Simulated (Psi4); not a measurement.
# wB97X-V/cc-pVDZ run of CH5BO2 (SMILES COBO)

What is the vertical ionisation energy of CH5BO2 at wB97X-V/cc-pVDZ? 

Program for the calculation: Psi4 1.11.

1 further run of the same task is left out (set aside as unsound or not needed). Runs told in other sessions of the task aren't counted.

## 1. Starting point

CH5BO2: 9 atoms, total charge 0, spin state singlet. SMILES: `COBO`. The shape is that of a PBE0-D4/def2-TZVP optimisation. This is one conformer, not always the lowest.

Bond lengths: C1–O2 1.410 Å, O2–B3 1.356 Å, B3–O4 1.356 Å, C1–H5 1.094 Å, C1–H6 1.092 Å, C1–H7 1.092 Å, B3–H8 1.199 Å, O4–H9 0.962 Å. Some angles: C1–O2–B3 121.7°, O2–B3–O4 119.6°, O2–C1–H5 111.5°, O2–C1–H6 109.2°, O2–C1–H7 109.3°, O2–B3–H8 121.8°, O4–B3–H8 118.6°, B3–O4–H9 112.1°, H5–C1–H6 109.1°, H5–C1–H7 109.0°.

## 2. The energy at wB97X-V/cc-pVDZ

Input file ch5bo2.xyz:

```xyz
9
CH5BO2
C      0.281800     0.801900    -1.057400
O     -0.113500     0.454800     0.251000
B     -0.134900    -0.834100     0.671600
O     -0.524600    -1.118500     1.938500
H      0.568100    -0.079800    -1.637600
H      1.131400     1.486400    -1.006200
H     -0.544800     1.307500    -1.561700
H      0.183900    -1.738400    -0.047600
H     -0.758900    -0.326300     2.432200
```

Input file run.py:

```python
import numpy as np
from ase.calculators.psi4 import Psi4
from ase.io import read

atoms = read('ch5bo2.xyz')
calc = Psi4(atoms=atoms, method='wb97x-v', basis='cc-pVDZ', memory='2200MB', num_threads=1, charge=0, multiplicity=1, label='ch5bo2')
calc.psi4.set_options({'puream': True, 'e_convergence': 1e-09, 'd_convergence': 1e-08, 'scf_type': 'pk', 'dft_radial_points': 99, 'dft_spherical_points': 590})
atoms.calc = calc

print(f'energy: {atoms.get_potential_energy():.6f} eV')
```

Run with:

```console
python run.py
```

ch5bo2.dat, cut to the lines that bear on the results:

```text
[...]
  Running in c1 symmetry.
[...]
  Nuclear repulsion =  115.438950461155656
[...]
  Multiplicity = 1
[...]
  Nalpha       = 16
  Nbeta        = 16
[...]
    Number of basis functions: 81
[...]
   @RKS iter   1:  -216.28315079814195   -7.52865e-01   7.63061e-03 ADIIS/DIIS
[...]
   @RKS iter  11:  -216.43908577794733   -1.28182e-11   6.18411e-09 DIIS
[...]
    Orbital Energies [Eh]
    ---------------------
    Doubly Occupied:
       1A    -19.236034     2A    -19.230725     3A    -10.333730
       4A     -6.883697     5A     -1.174852     6A     -1.138085
       7A     -0.825571     8A     -0.672322     9A     -0.627533
      10A     -0.582562    11A     -0.571669    12A     -0.485982
      13A     -0.473120    14A     -0.467158    15A     -0.420234
      16A     -0.398198
[...]
  @RKS Final Energy:  -216.43908577794733
   => Energetics <=
    Nuclear Repulsion Energy =            115.4389504611556561
    One-Electron Energy =                -523.4825640016647412
    Two-Electron Energy =                 211.3732281556154078
    DFT Exchange-Correlation Energy =     -19.8976253551187128
    Empirical Dispersion Energy =           0.0000000000000000
    VV10 Nonlocal Energy =                  0.1289249620650981
    Total Energy =                       -216.4390857779473265
[...]
 Multipole Moments:
 ------------------------------------------------------------------------------------
     Multipole            Electronic (a.u.)      Nuclear  (a.u.)        Total (a.u.)
 ------------------------------------------------------------------------------------
 L = 1.  Multiply by 2.5417464519 to convert [e a0] to [Debye]
 Dipole X            :         -1.0994890            1.1507181            0.0512291
 Dipole Y            :         -1.3858670            1.9946939            0.6088269
 Dipole Z            :          3.7462878           -4.0759431           -0.3296553
 Magnitude           :                                                    0.6942386
[...]
```

On the terminal:

```text
energy: -5889.607514 eV
```

Run time: 93 s. Hardware: 1 thread of AMD EPYC 9R45 (Zen 5), shared host; peak memory 1.4 GiB.

## 3. The doublet cation at the same level

Input file calc.py:

```python
import psi4

psi4.set_memory('2200 MB')
psi4.set_num_threads(1)
psi4.set_output_file('output.dat', False)

mol = psi4.geometry("""
1 2
C      0.281800     0.801900    -1.057400
O     -0.113500     0.454800     0.251000
B     -0.134900    -0.834100     0.671600
O     -0.524600    -1.118500     1.938500
H      0.568100    -0.079800    -1.637600
H      1.131400     1.486400    -1.006200
H     -0.544800     1.307500    -1.561700
H      0.183900    -1.738400    -0.047600
H     -0.758900    -0.326300     2.432200
units angstrom
symmetry c1
""")

options = {'basis': 'cc-pVDZ', 'reference': 'uks', 'puream': True, 'e_convergence': 1e-09, 'd_convergence': 1e-08, 'scf_type': 'pk', 'dft_radial_points': 99, 'dft_spherical_points': 590, 'maxiter': 100}
psi4.set_options(options)

energy_value, wavefunction = psi4.energy("wb97x-v", return_wfn=True)
print(f'wb97x-v energy: {energy_value:.10f} Eh')
```

Run with:

```console
python calc.py
```

output.dat, cut to the lines that bear on the results:

```text
[...]
  Running in c1 symmetry.
[...]
  Nuclear repulsion =  115.438950461155656
[...]
  Multiplicity = 2
[...]
  Nalpha       = 16
  Nbeta        = 15
[...]
    Number of basis functions: 81
[...]
   @UKS iter   1:  -215.91997972652470   -3.89694e-01   6.00015e-03 DIIS/ADIIS
[...]
   @UKS iter  19:  -216.03357576742187   -1.75930e-11   8.49130e-09 DIIS
[...]
   @S^2 Observed:                7.659935133E-01
[...]
    Orbital Energies [Eh]
    ---------------------
    Alpha Occupied:
       1A    -19.610075     2A    -19.521843     3A    -10.595113
       4A     -7.148798     5A     -1.516158     6A     -1.423638
       7A     -1.111505     8A     -0.943790     9A     -0.912595
      10A     -0.891064    11A     -0.874040    12A     -0.758124
      13A     -0.748372    14A     -0.732241    15A     -0.720236
      16A     -0.689798
    Alpha Virtual:
      17A     -0.113901    18A     -0.051488    19A     -0.038285
      20A     -0.014265    21A      0.018293    22A      0.018851
      23A      0.057043    24A      0.105292    25A      0.146584
[...]
  @UKS Final Energy:  -216.03357576742187
   => Energetics <=
    Nuclear Repulsion Energy =            115.4389504611556561
    One-Electron Energy =                -514.4394390858112729
    Two-Electron Energy =                 202.5321410603309857
    DFT Exchange-Correlation Energy =     -19.6912947916917389
    Empirical Dispersion Energy =           0.0000000000000000
    VV10 Nonlocal Energy =                  0.1260665885945488
    Total Energy =                       -216.0335757674218655
  UHF NO Occupations:
  HONO-2 :   14  A 1.9994500
  HONO-1 :   15  A 1.9932011
[...]
 Multipole Moments:
 ------------------------------------------------------------------------------------
     Multipole            Electronic (a.u.)      Nuclear  (a.u.)        Total (a.u.)
 ------------------------------------------------------------------------------------
 L = 1.  Multiply by 2.5417464519 to convert [e a0] to [Debye]
 Dipole X            :         -0.9747815            1.1507181            0.1759367
 Dipole Y            :         -0.9585879            1.9946939            1.0361060
 Dipole Z            :          3.2353265           -4.0759431           -0.8406166
 Magnitude           :                                                    1.3457732
[...]
```

On the terminal:

```text
wb97x-v energy: -216.0335757674 Eh
```

Wall time 3.1 min (1 thread of AMD EPYC 9R45 (Zen 5), shared host); peak memory 1.4 GiB.

## 4. Summary of results

At wB97X-V/cc-pVDZ:

| quantity | value |
| --- | --- |
| singlet CH5BO2: total energy | -216.43909 Eh |
| singlet CH5BO2: dipole moment | 1.76 D |
| singlet CH5BO2: HOMO energy | -10.84 eV |
| singlet CH5BO2: LUMO energy | 3.73 eV |
| singlet CH5BO2: HOMO–LUMO gap | 14.57 eV |
| doublet cation: total energy | -216.03358 Eh |
| doublet cation: HOMO energy (highest over α and β) | -18.63 eV |
| doublet cation: LUMO energy (lowest over α and β) | -11.25 eV |
| doublet cation: ⟨S²⟩ | 0.766 |
| vertical ionisation energy (to the doublet cation) | 11.034 eV |

Removing an electron at fixed nuclei costs 11.03 eV (254 kcal/mol). −ε(HOMO) before ionisation, 10.84 eV, is 0.20 eV below this ionisation energy.
